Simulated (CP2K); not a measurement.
**GFN0-xTB run of ZnBSiH5O2 (SMILES BO[SiH](O)[ZnH])**

Aim: the energy difference between two shapes of ZnBSiH5O2 at GFN0-xTB, from 2 runs. 

Program for the calculation: CP2K 2026.2.

4 further runs of the same task are left out: 1 that didn't finish, 3 set aside as unsound or not needed.

## (1) Starting point

The species is ZnBSiH5O2 (10 atoms), meant as a singlet with charge 0. As SMILES, `BO[SiH](O)[ZnH]`. The shape comes from a force field and isn't a relaxed structure. This is one conformer, not always the lowest.

Bond lengths: B1–O2 1.420 Å, O2–Si3 1.687 Å, Si3–O4 1.685 Å, Si3–Zn5 2.343 Å, B1–H6 1.235 Å, B1–H7 1.199 Å, Si3–H8 1.492 Å, O4–H9 1.036 Å. Some angles: B1–O2–Si3 103.1°, O2–Si3–O4 113.3°, O2–Si3–Zn5 89.3°, O4–Si3–Zn5 150.2°, O2–B1–H6 120.8°, O2–B1–H7 123.2°, O2–Si3–H8 111.1°, O4–Si3–H8 108.8°, Zn5–Si3–H8 78.3°, Si3–O4–H9 107.1°.

## (2) Energy and gradient at GFN0-xTB

molecule.xyz reads:

```xyz
10

B     -0.934200     0.949600    -0.869500
O     -0.987900    -0.468300    -0.828700
Si     0.248900    -0.868300     0.246700
O     -0.307200    -1.232000     1.795500
Zn     1.784200     0.202400    -1.162500
H     -1.667900     1.630800    -0.145700
H     -0.320700     1.559100    -1.700600
H      1.050700    -2.020800    -0.259400
H     -0.678900    -0.353300     2.199900
H      1.896000     0.549800     0.727200
```

run.inp reads:

```
&global
   project_name run
   run_type ENERGY_FORCE
   print_level MEDIUM
&end global

&force_eval
   method QUICKSTEP
   &dft
      &qs
         method XTB
         eps_default 1.0E-10
         &xtb
            gfn_type 0
            check_atomic_charges F
         &end xtb
      &end qs
      &poisson
         periodic NONE
         poisson_solver ANALYTIC
      &end poisson
      &scf
         scf_guess ATOMIC
         eps_scf 1.0E-07
         max_scf 150
         added_mos 2
         &diagonalization
            algorithm STANDARD
         &end diagonalization
         &mixing
            method DIRECT_P_MIXING
            alpha 0.4
         &end mixing
         &smear ON
            method FERMI_DIRAC
            electronic_temperature [K] 300
         &end smear
      &end scf
      &print
         &moments
            periodic F
            reference COM
            max_moment 1
         &end moments
         &mo ON
            energies T
            occupation_numbers T
            ndigits 6
            &each
               qs_scf 0
            &end each
            add_last NUMERIC
         &end mo
         &hirshfeld OFF
         &end hirshfeld
      &end print
   &end dft
   &subsys
      &cell
         abc 13.6 13.7 13.9
         periodic NONE
      &end cell
      &topology
         coord_file_name molecule.xyz
         coord_file_format XYZ
         &center_coordinates
         &end center_coordinates
      &end topology
   &end subsys
   &print
      &forces ON
      &end forces
   &end print
&end force_eval
```

Started as:

```bash
$ OMP_NUM_THREADS=1 cp2k.psmp run.inp > run.out
```

The program printed:

```text
CP2K| version string:                                       CP2K version 2026.2
[...]
 GLOBAL| Method name                                                        CP2K
[...]
 GLOBAL| Run type                                                   ENERGY_FORCE
[...]
                             - Atoms:                                         10
[...]
                             - Spherical basis functions:                     35
[...]
 Number of electrons:                                                         26
[...]
  Fermi energy:                                                -0.32564236901315
[...]
 TB_DIPOLE| Moment [Debye]         -5.17896404      -2.77586954       1.19674747
 TB_DIPOLE| Derivative [a.u.]       0.00000000       0.00000000       0.00000000
[...]
 ENERGY| Total FORCE_EVAL ( QS ) energy [hartree]            -13.264515817770642
 FORCES| Atomic forces [hartree/bohr]
 FORCES|   Atom     x               y               z               |f|
 FORCES|      1 -3.98516920E-02  5.12490369E-04 -3.69884480E-03   4.00262596E-02
 FORCES|      2  1.71596434E-02  3.03620284E-02  2.15315712E-02   4.09867623E-02
 FORCES|      3 -1.59789161E-02 -4.67266748E-02  1.99722889E-02   5.32691301E-02
 FORCES|      4 -3.66223851E-03  4.75694567E-02 -8.42535023E-03   4.84484441E-02
 FORCES|      5  3.71578725E-02  9.89183588E-03 -3.77648644E-02   5.38956482E-02
 FORCES|      6  7.40637425E-03 -8.41866387E-03 -4.43032406E-03   1.20563698E-02
 FORCES|      7  3.63462595E-03 -2.03823647E-03 -1.14248537E-03   4.32090113E-03
 FORCES|      8 -9.90285376E-03  5.96582896E-03  9.90351112E-03   1.52229156E-02
 FORCES|      9  1.40641047E-02 -3.71989620E-02 -1.45487471E-02   4.23465212E-02
 FORCES|     10 -1.00269204E-02  8.08967585E-05  1.86032448E-02   2.11335372E-02
 FORCES| Sum    -1.31838984E-16 -1.90534979E-16  1.80411242E-16
 FORCES| Total atomic force                                       2.93655090E-16
[...]
```

It took 0.22 s on 1 thread of Arm Neoverse V2, shared host.

## (3) The distorted shape, same level

molecule.xyz reads:

```xyz
10

B     -0.891301     0.955963    -0.903657
O     -1.050991    -0.552068    -0.702700
Si     0.168428    -0.808583     0.213368
O     -0.319049    -1.209381     1.769554
Zn     1.811221     0.183359    -1.189062
H     -1.648051     1.565505    -0.193068
H     -0.366777     1.612012    -1.756612
H      1.071648    -1.978567    -0.309284
H     -0.756144    -0.336366     2.169067
H      2.013001     0.528641     0.698547
```

calc.inp reads:

```
&GLOBAL
  PROJECT_NAME calc
  RUN_TYPE ENERGY_FORCE
  PRINT_LEVEL MEDIUM
&END GLOBAL

&FORCE_EVAL
  METHOD QS
  &DFT
    CHARGE 0
    MULTIPLICITY 1
    &QS
      METHOD XTB
      EPS_DEFAULT 1.0E-10
      &XTB
        GFN_TYPE 0
        CHECK_ATOMIC_CHARGES F
      &END XTB
    &END QS
    &POISSON
      PERIODIC NONE
      POISSON_SOLVER ANALYTIC
    &END POISSON
    &SCF
      SCF_GUESS ATOMIC
      EPS_SCF 1.0E-07
      MAX_SCF 150
      ADDED_MOS 2
      &DIAGONALIZATION
        ALGORITHM STANDARD
      &END DIAGONALIZATION
      &MIXING
        METHOD DIRECT_P_MIXING
        ALPHA 0.4
      &END MIXING
      &SMEAR ON
        METHOD FERMI_DIRAC
        ELECTRONIC_TEMPERATURE [K] 300
      &END SMEAR
    &END SCF
    &PRINT
      &MOMENTS
        PERIODIC F
        REFERENCE COM
        MAX_MOMENT 1
      &END MOMENTS
      &MO ON
        ENERGIES T
        OCCUPATION_NUMBERS T
        NDIGITS 6
        &EACH
          QS_SCF 0
        &END EACH
        ADD_LAST NUMERIC
      &END MO
      &HIRSHFELD OFF
      &END HIRSHFELD
    &END PRINT
  &END DFT
  &SUBSYS
    &CELL
      ABC [angstrom] 13.7 13.6 13.9
      PERIODIC NONE
    &END CELL
    &TOPOLOGY
      COORD_FILE_NAME molecule.xyz
      COORD_FILE_FORMAT XYZ
      &CENTER_COORDINATES
      &END CENTER_COORDINATES
    &END TOPOLOGY
  &END SUBSYS
  &PRINT
    &FORCES ON
    &END FORCES
  &END PRINT
&END FORCE_EVAL
```

Started as:

```bash
$ OMP_NUM_THREADS=1 cp2k.psmp calc.inp > calc.out
```

The program printed:

```text
CP2K| version string:                                       CP2K version 2026.2
[...]
 GLOBAL| Method name                                                        CP2K
[...]
 GLOBAL| Run type                                                   ENERGY_FORCE
[...]
                             - Atoms:                                         10
[...]
                             - Spherical basis functions:                     35
[...]
 Number of electrons:                                                         26
[...]
  Fermi energy:                                                -0.32998645542180
[...]
 TB_DIPOLE| Moment [Debye]         -6.80990772      -1.26334699       0.03695964
 TB_DIPOLE| Derivative [a.u.]       0.00000000       0.00000000       0.00000000
[...]
 ENERGY| Total FORCE_EVAL ( QS ) energy [hartree]            -13.241053739149903
 FORCES| Atomic forces [hartree/bohr]
 FORCES|   Atom     x               y               z               |f|
 FORCES|      1 -4.76077997E-02 -3.40609991E-02  3.21129635E-03   5.86256486E-02
 FORCES|      2 -7.39378130E-03  8.15869897E-02 -2.79467101E-02   8.65570534E-02
 FORCES|      3  2.87886765E-02 -6.77095079E-02  3.79848610E-02   8.28022646E-02
 FORCES|      4 -8.27144295E-03  5.08260057E-02  6.32242001E-04   5.14985374E-02
 FORCES|      5  3.06805016E-02  9.10218474E-03 -3.37057805E-02   4.64781947E-02
 FORCES|      6  5.66083762E-03 -7.20202118E-04  5.86519406E-04   5.73653020E-03
 FORCES|      7  2.94111488E-03 -1.22452325E-02  6.08200387E-04   1.26081634E-02
 FORCES|      8 -1.65972932E-02  1.31945007E-02  1.58216868E-02   2.64554487E-02
 FORCES|      9  1.86632581E-02 -4.13950651E-02 -1.61523182E-02   4.81950828E-02
 FORCES|     10 -6.86407165E-03  1.42132597E-03  1.89600028E-02   2.02142858E-02
 FORCES| Sum    -2.76688394E-16  6.11490025E-17 -2.77555756E-17
 FORCES| Total atomic force                                       2.84720986E-16
[...]
```

Run time: 0.22 s. Hardware: 1 thread of Arm Neoverse V2, shared host.

## (4) What came out

At GFN0-xTB:

| quantity | value |
| --- | --- |
| first shape: total energy | -13.26452 Eh |
| first shape: dipole moment (from atomic charges alone) | 6.00 D |
| first shape: HOMO energy | -9.73 eV |
| first shape: LUMO energy | -8.00 eV |
| first shape: HOMO–LUMO gap | 1.72 eV |
| first shape: dispersion energy | -7.12 kJ/mol |
| first shape: largest force on an atom | 2.771 eV/Å |
| distorted shape: total energy | -13.24105 Eh |
| distorted shape: dipole moment (from atomic charges alone) | 6.93 D |
| distorted shape: HOMO energy | -9.70 eV |
| distorted shape: LUMO energy | -8.26 eV |
| distorted shape: HOMO–LUMO gap | 1.45 eV |
| distorted shape: dispersion energy | -7.05 kJ/mol |
| distorted shape: largest force on an atom | 4.451 eV/Å |
| energy change with the atoms displaced | 0.638 eV |

With the atoms displaced the energy rises by 0.64 eV (61.6 kJ/mol). The first shape isn't relaxed at this level, so the change isn't measured from a minimum. The largest force (first shape) is 2.77 eV/Å: the shape isn't a stationary point for this species at this level. The dipole (first shape) comes from point charges on the atoms alone, without atomic dipoles, so it is partial. The dipole (distorted shape) comes from point charges on the atoms alone, without atomic dipoles, so it is partial.
